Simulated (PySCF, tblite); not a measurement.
# C₅H₁₀BrFGe: geometry, infrared bands and NMR shifts

Aim: predict the infrared bands and NMR shifts of C₅H₁₀BrFGe (`C=C(F)[C](C)(C)[GeH2][Br]`).

Programs: tblite 0.8.0 and PySCF 2.14.0, with density-fitted response routines of our own. Each step states its level of theory. These are calculated values for one molecule in the gas phase, unless marked as measured. Atoms are numbered from 0 throughout.

**1. The molecule as given**

18 atoms, charge 0, multiplicity 1; geometry from: force field or distance geometry start.

Bonds of the start (Å): C0–C1 1.28, C1–F2 1.38, C1–C3 1.49, C3–C4 1.55, C3–C5 1.49, C3–Ge6 1.93, Ge6–Br7 2.31, C0–H8 1.08, C0–H9 1.12, C4–H10 1.10, C4–H11 1.13, C4–H12 1.12, C5–H13 1.11, C5–H14 1.10, C5–H15 1.13, Ge6–H16 1.56, Ge6–H17 1.56.

**2. Relaxing the molecule with GFN2-xTB**

What the job is given:

```
{"job": {"kind": "relax", "xc": "GFN2-xTB", "basis": "xTB"}, "charge": 0, "multiplicity": 1}
C     -1.555100     1.279100    -1.481700
C     -1.050800     0.824700    -0.391700
F     -1.560900     1.256600     0.819000
C      0.071700    -0.142700    -0.290100
C     -0.528500    -1.343300     0.480800
C      0.561700    -0.695400    -1.584600
Ge     1.482900     0.736100     0.693300
Br     3.285000    -0.625600     1.194300
H     -1.259600     1.031700    -2.490200
H     -2.400500     2.001300    -1.384100
H      0.251200    -1.996400     0.887000
H     -1.162000    -1.936500    -0.250400
H     -1.211700    -0.971800     1.280300
H      0.101100    -1.670400    -1.863600
H      0.470200    -0.025100    -2.449200
H      1.672600    -0.895300    -1.490600
H      0.839000     1.289000     2.002900
H      1.984800     1.890300    -0.222300
```

Launch:

```console
> OMP_NUM_THREADS=1 python probes_run.py task.json out
```

This one command runs all jobs of the session in turn.

Log:

```text
step      E/eV     max force
  0    -722.51529    3.479
  1    -722.73002    2.813
  2    -722.82821    0.706
  3    -722.86236    0.492
  4    -722.91281    0.517
  5    -722.95315    0.524
  6    -722.98803    0.415
  7    -723.00650    0.335
  8    -723.02132    0.316
  9    -723.03452    0.311
 10    -723.04514    0.283
 11    -723.05328    0.255
 12    -723.06065    0.234
 13    -723.06766    0.222
 14    -723.07417    0.261
 15    -723.08000    0.207
 16    -723.08534    0.179
 17    -723.09058    0.195
 18    -723.09550    0.176
 19    -723.09996    0.198
 20    -723.10495    0.216
 21    -723.11183    0.339
 22    -723.12111    0.368
 23    -723.13135    0.263
 24    -723.13951    0.181
 25    -723.14448    0.168
 26    -723.14916    0.197
 27    -723.15517    0.280
 28    -723.16159    0.294
 29    -723.16523    0.181
 30    -723.16950    0.136
 31    -723.17182    0.104
 32    -723.17539    0.201
 33    -723.17743    0.205
 34    -723.18092    0.133
 35    -723.18283    0.085
 36    -723.18442    0.119
 37    -723.18600    0.135
 38    -723.18816    0.179
 39    -723.19020    0.155
 40    -723.19160    0.077
 41    -723.19242    0.069
 42    -723.19302    0.057
 43    -723.19350    0.059
 44    -723.19385    0.046
 45    -723.19410    0.062
 46    -723.19433    0.055
 47    -723.19457    0.041
 48    -723.19473    0.023
 49    -723.19484    0.025
 50    -723.19497    0.030
 51    -723.19509    0.034
 52    -723.19520    0.025
 53    -723.19529    0.035
 54    -723.19540    0.038
 55    -723.19555    0.034
 56    -723.19577    0.037
 57    -723.19598    0.037
 58    -723.19616    0.036
 59    -723.19630    0.027
 60    -723.19643    0.025
 61    -723.19654    0.022
 62    -723.19662    0.019
 63    -723.19668    0.019
 64    -723.19674    0.020
 65    -723.19683    0.023
 66    -723.19694    0.026
 67    -723.19706    0.028
 68    -723.19718    0.027
 69    -723.19728    0.025
 70    -723.19736    0.021
 71    -723.19742    0.016
 72    -723.19747    0.016
 73    -723.19753    0.019
 74    -723.19759    0.019
 75    -723.19767    0.021
 76    -723.19776    0.024
 77    -723.19789    0.033
 78    -723.19804    0.039
 79    -723.19820    0.036
 80    -723.19834    0.026
 81    -723.19844    0.022
 82    -723.19851    0.021
 83    -723.19859    0.027
 84    -723.19866    0.024
 85    -723.19871    0.017
 86    -723.19874    0.013
 87    -723.19877    0.013
 88    -723.19880    0.017
 89    -723.19886    0.026
 90    -723.19893    0.025
 91    -723.19900    0.021
 92    -723.19906    0.023
 93    -723.19914    0.024
 94    -723.19925    0.035
 95    -723.19938    0.036
 96    -723.19949    0.020
 97    -723.19956    0.017
 98    -723.19960    0.014
 99    -723.19963    0.015
100    -723.19967    0.013
101    -723.19969    0.010
102    -723.19971    0.010
103    -723.19974    0.012
104    -723.19978    0.017
105    -723.19983    0.020
106    -723.19988    0.015
107    -723.19994    0.019
108    -723.19998    0.017
109    -723.20001    0.014
110    -723.20003    0.012
111    -723.20005    0.010
```

Hardware: 1 thread of Arm Neoverse V1, shared host.

Relaxation path: (not every step is listed)

```csv
step,energy from step 0 (eV),largest force (eV/Å)
0,0.0000,3.4789
1,-0.2147,2.8135
2,-0.3129,0.7064
3,-0.3471,0.4918
4,-0.3975,0.5170
5,-0.4379,0.5237
6,-0.4727,0.4152
7,-0.4912,0.3351
8,-0.5060,0.3158
17,-0.5753,0.1952
26,-0.6339,0.1967
35,-0.6675,0.0851
44,-0.6786,0.0458
53,-0.6800,0.0349
62,-0.6813,0.0189
71,-0.6821,0.0157
80,-0.6830,0.0257
89,-0.6836,0.0258
98,-0.6843,0.0137
106,-0.6846,0.0151
107,-0.6846,0.0189
108,-0.6847,0.0173
109,-0.6847,0.0136
110,-0.6847,0.0122
111,-0.6848,0.0105
```

Distances of close pairs at the start and the end, largest changes first:

| bond | before (Å) | after (Å) | change (Å) |
| --- | --- | --- | --- |
| C3–Ge6 | 1.932 | 2.035 | +0.104 |
| Ge6–H16 | 1.561 | 1.512 | -0.048 |
| C4–H11 | 1.135 | 1.089 | -0.045 |
| C5–H15 | 1.133 | 1.090 | -0.042 |
| C0–H9 | 1.116 | 1.075 | -0.041 |
| Ge6–H17 | 1.556 | 1.520 | -0.037 |
| C0–C1 | 1.284 | 1.317 | +0.033 |
| C3–C5 | 1.490 | 1.522 | +0.031 |

The end geometry stands in the next job.

**3. Vibrational analysis with GFN2-xTB**

What the job is given:

```
{"job": {"kind": "ir", "xc": "GFN2-xTB", "basis": "xTB"}, "charge": 0, "multiplicity": 1}
C     -1.741760     1.147062    -1.598630
C     -1.043202     0.838030    -0.525648
F     -1.278877     1.529632     0.634982
C      0.033657    -0.168246    -0.316683
C     -0.515098    -1.336593     0.505820
C      0.626998    -0.666357    -1.626442
Ge     1.424789     0.806492     0.804833
Br     3.209526    -0.604008     1.054778
H     -1.593680     0.638722    -2.530696
H     -2.490228     1.918283    -1.564331
H      0.284339    -2.038170     0.746482
H     -1.280536    -1.868641    -0.058074
H     -0.957842    -0.980165     1.436375
H     -0.114505    -1.217357    -2.202995
H      0.988177     0.167040    -2.229351
H      1.461200    -1.339309    -1.425419
H      0.996800     1.128232     2.219271
H      1.981480     2.051672     0.134551
```

Log:

```text
mode    cm-1     km/mol
  1      23.9      4.23
  2      48.6      1.23
  3      77.9      7.25
  4     137.1      3.54
  5     188.2      0.11
  6     216.2      3.26
  7     230.8      0.23
  8     268.5      2.73
  9     270.9      2.74
 10     286.8     12.95
 11     324.7      6.15
 12     359.2     10.38
 13     410.4     48.49
 14     466.6     10.37
 15     524.6      3.38
 16     600.9     25.23
 17     613.2     17.86
 18     674.7    394.73
 19     714.0      2.26
 20     783.2    166.45
 21     810.1    140.46
 22     870.5     31.55
 23     896.0     37.52
 24     953.0      2.80
 25     971.5      0.90
 26    1017.7      4.11
 27    1115.2     65.61
 28    1146.3     17.43
 29    1175.0      3.52
 30    1245.7     22.92
 31    1373.7      1.67
 32    1405.5     10.19
 33    1419.4      9.30
 34    1477.7      0.92
 35    1489.0      9.27
 36    1493.1      1.32
 37    1506.3     11.65
 38    1724.6     94.33
 39    1834.0    234.46
 40    1928.5    402.88
 41    2995.4     15.57
 42    2999.7     13.69
 43    3000.6     52.97
 44    3001.8     19.03
 45    3011.7     17.90
 46    3016.2     41.67
 47    3134.1      2.18
 48    3181.5      8.76
```

The strongest bands and the atoms that carry them (share of the mass-weighted mode):

```
cm⁻¹  km/mol                                 atoms
 675   394.7                    H16 71 %, H17 23 %
 783   166.4                    H16 38 %, H17 36 %
 810   140.5  C3 18 %, H17 12 %, H16 12 %, C0 11 %
1115    65.6                               C1 36 %
1725    94.3                      C1 55 %, C0 39 %
1834   234.5                    H17 75 %, H16 24 %
1928   402.9                    H16 74 %, H17 24 %
3001    53.0                              H15 72 %
```

**4. Shielding tensors: PBE0/pcSseg-1**

Same as in step 3 but for these lines:

```diff
@@ -1,2 +1,2 @@
-{"job": {"kind": "ir", "xc": "GFN2-xTB", "basis": "xTB"}, "charge": 0, "multiplicity": 1}
+{"job": {"kind": "nmr", "xc": "PBE0", "basis": "pcSseg-1"}, "charge": 0, "multiplicity": 1}
 C     -1.741760     1.147062    -1.598630
```

Method: GIAO PBE0/pcSseg-1 NMR shielding, non-relativistic, gas phase.

Log:

```text
coarse grid: 70672 points
cycle   1  E = -4946.0378663224  dE = -1.061e+00  |g| = 1.214e+00  |ddm| = 4.000e+00
cycle   2  E = -4945.9790006258  dE =  5.887e-02  |g| = 1.180e+00  |ddm| = 1.326e+00
cycle   3  E = -4946.1442882666  dE = -1.653e-01  |g| = 2.367e-01  |ddm| = 9.282e-01
cycle   4  E = -4946.1528592778  dE = -8.571e-03  |g| = 8.719e-02  |ddm| = 2.410e-01
cycle   5  E = -4946.1544202224  dE = -1.561e-03  |g| = 2.046e-02  |ddm| = 8.920e-02
cycle   6  E = -4946.1545061423  dE = -8.592e-05  |g| = 4.155e-03  |ddm| = 1.892e-02
cycle   7  E = -4946.1545094646  dE = -3.322e-06  |g| = 1.258e-03  |ddm| = 4.609e-03
final grid: 147480 points
cycle   8  E = -4946.1544343063  dE =  1.969e-07  |g| = 1.933e-03  |ddm| = 4.091e-03
cycle   9  E = -4946.1544334171  dE =  8.892e-07  |g| = 3.052e-03  |ddm| = 3.858e-03
cycle  10  E = -4946.1544349280  dE = -1.511e-06  |g| = 1.266e-04  |ddm| = 2.314e-03
cycle  11  E = -4946.1544349317  dE = -3.687e-09  |g| = 2.846e-05  |ddm| = 1.503e-04
cycle  12  E = -4946.1544349318  dE = -1.301e-10  |g| = 1.130e-05  |ddm| = 3.361e-05
converged SCF energy = -4946.1544349318

GIAO shielding tensors (ppm)
atom      isotropic    diamagn.    paramagn.     s11        s22        s33       span
  0 C       94.745     257.023    -162.278     -0.642    116.060    168.817    169.458
  1 C        2.112     254.606    -252.493   -109.725     56.432     59.630    169.356
  2 F      253.708     478.951    -225.243    163.377    287.632    310.114    146.737
  3 C      143.022     247.637    -104.615    122.962    143.000    163.105     40.143
  4 C      160.875     246.941     -86.067    141.779    154.647    186.197     44.418
  5 C      164.597     246.352     -81.755    153.478    154.904    185.410     31.933
  6 Ge    1357.727    2755.354   -1397.627   1238.078   1376.272   1458.830    220.752
  7 Br    2853.154    3124.675    -271.521   2739.350   2893.560   2926.550    187.200
  8 H       27.160      32.394      -5.234     24.336     24.462     32.682      8.346
  9 H       26.786      28.975      -2.190     23.859     24.469     32.029      8.170
 10 H       29.949      30.887      -0.938     24.281     30.922     34.644     10.363
 11 H       30.665      30.651       0.014     26.428     27.878     37.688     11.260
 12 H       29.782      30.555      -0.772     25.568     27.709     36.069     10.501
 13 H       30.563      31.125      -0.563     26.651     27.800     37.237     10.586
 14 H       30.420      30.861      -0.441     26.278     27.942     37.041     10.763
 15 H       29.988      30.276      -0.288     23.981     31.530     34.453     10.471
 16 H       26.066      28.739      -2.672     17.882     22.768     37.549     19.666
 17 H       26.314      28.505      -2.191     18.735     22.347     37.861     19.126
```

It took 71 s on 1 thread of Arm Neoverse V1, shared host; peak memory 1.1 GiB.

The references, computed at this level on geometries of the same kind, shield at (ppm): 1H TMS 31.72, 13C TMS 186.9, 19F CFCl3 170.9, 73Ge GeMe4 1331, 79Br HBr 2622. Their shielding less the atom's gives the shift. The references are single molecules in the gas phase, so shifts against H2O, NH3, PH3, H3PO4 or CFCl3 are not on the usual liquid scales and can be off by tens of ppm. Atoms listed in one row are averaged.

| atoms | environment | σ (ppm) | δ (ppm) |
| --- | --- | --- | --- |
| C1 | fully substituted alkene carbon | 2.1 | 184.8 |
| C0 | terminal =CH2 carbon | 94.7 | 92.2 |
| C3 | allylic fully substituted sp3 carbon bonded to Ge | 143.0 | 43.9 |
| C4, C5 | methyl carbon | 162.7 | 24.2 |
| H16, H17 | hydrogen on a germanium bonded to C, Br | 26.19 | 5.53 |
| H9 | hydrogen on a terminal =CH2 carbon | 26.79 | 4.93 |
| H8 | hydrogen on a terminal =CH2 carbon | 27.16 | 4.56 |
| H10, H11, H12, H13, H14, H15 | hydrogen on a methyl carbon | 30.23 | 1.49 |
| F2 | vinylic fluorine | 253.7 | -82.8 |
| Ge6 | germanium bonded to C, Br, 2 H | 1358 | -27 |
| Br7 | bromine bonded to Ge | 2853 | -231 |

The run also stored atomic charges by several schemes (e):

```
 atoms  Mulliken    IAO  Hirshfeld  ESP fit
    C0     -0.17  -0.39      -0.13    -0.62
    C1      0.32   0.29       0.09     0.26
    F2     -0.30  -0.29      -0.07    -0.17
    C3     -0.86  -0.17      -0.05     0.29
C4, C5     -0.14  -0.41      -0.12    -0.51
   Ge6      0.58   0.59       0.33    -0.03
   Br7     -0.37  -0.28      -0.14    -0.15
```

Mayer bond orders: C0–C1 1.98, C1–F2 0.88, C1–C3 0.89, C3–C4 0.98, C3–C5 1.02, C3–Ge6 0.83, Ge6–Br7 0.90.

The fields below are evaluated on a grid from the run's orbitals.

Frontier orbitals at PBE0/pcSseg-1, with the share of their density that lies nearest to each atom:

```csv
orbital,energy (eV),lies on
HOMO,-7.53,C0 31 %; C1 19 %; Br7 11 %
LUMO,-0.32,"Ge6 19 %; Br7 18 %; C0, C1 about 15 % each"
```

ELF in a plane through or near 5 of the atoms.

Values, 10 rows by 14 columns:
```
0.00 0.00 0.00 0.00 0.00 0.00 0.00 0.00 0.00 0.00 0.00 0.00 0.00 0.00
0.00 0.00 0.00 0.00 0.01 0.01 0.00 0.00 0.00 0.00 0.00 0.00 0.00 0.00
0.00 0.00 0.00 0.01 0.09 0.19 0.12 0.00 0.00 0.01 0.02 0.00 0.00 0.00
0.00 0.01 0.19 0.13 0.25 0.15 0.42 0.01 0.16 0.39 0.63 0.42 0.00 0.00
0.00 0.39 0.83 0.74 0.34 0.43 0.45 0.16 0.64 0.72 0.56 0.09 0.00 0.00
0.01 0.41 0.68 0.63 0.72 0.15 0.34 0.58 0.04 0.76 1.00 0.35 0.00 0.00
0.00 0.16 0.68 0.84 0.66 0.10 0.79 0.80 0.65 0.03 0.87 0.07 0.00 0.00
0.00 0.00 0.12 0.33 0.03 0.84 0.99 0.65 0.99 0.62 0.00 0.00 0.00 0.00
0.00 0.00 0.00 0.00 0.00 0.03 0.11 0.04 0.28 0.01 0.00 0.00 0.00 0.00
0.00 0.00 0.00 0.00 0.00 0.00 0.00 0.00 0.00 0.00 0.00 0.00 0.00 0.00
```
The map spans 12.1 Å across and 9.4 Å up, centred on the molecule. Atoms in the plane (x, y in Å): C5 (0.1, -1.2), Br7 (-3.4, -0.2), H8 (2.7, -0.3), H13 (0.9, -1.9), H15 (-0.8, -1.8).

On the surface of density 0.002 e/bohr³ the electrostatic potential runs from -0.62 V near F2 to 1.03 V near H8.

**5. What came out**

```
                                                               quantity                        value
                              strongest single infrared mode (GFN2-xTB)        1928 cm⁻¹, 403 km/mol
                                           zero-point energy (GFN2-xTB)                82.1 kcal/mol
13C shifts against TMS (PBE0/pcSseg-1, means over atoms taken as alike)  184.8, 92.2, 43.9, 24.2 ppm
 1H shifts against TMS (PBE0/pcSseg-1, means over atoms taken as alike)   5.53, 4.93, 4.56, 1.49 ppm
                               19F shifts against CFCl3 (PBE0/pcSseg-1)                    -82.8 ppm
                              73Ge shifts against GeMe4 (PBE0/pcSseg-1)                      -27 ppm
                                79Br shifts against HBr (PBE0/pcSseg-1)                     -231 ppm
                                  surface potential, least and greatest           -0.62 V and 1.03 V
```

In words: The optimisation took 111 steps and gained 0.685 eV; among the close pairs (by a distance rule), C3–Ge6 changed most, from 1.932 to 2.035 Å. No mode is imaginary among the 48: a minimum at this level. The strongest single mode, at 1928 cm⁻¹, moves mainly H16. Unscaled tight-binding wavenumbers are off by several per cent, some by more. Its intensities can rank the bands wrongly. At PBE0/pcSseg-1: Shielding is most anisotropic at Ge6 (span 221 ppm, paramagnetic term -1398 ppm). By nearest atom (PBE0/pcSseg-1), the HOMO sits on C0 31 %; C1 19 % and the LUMO on Ge6 19 %; Br7 18 %. Spin-orbit coupling is left out, which matters for shieldings and couplings at and beside the heavy atoms.
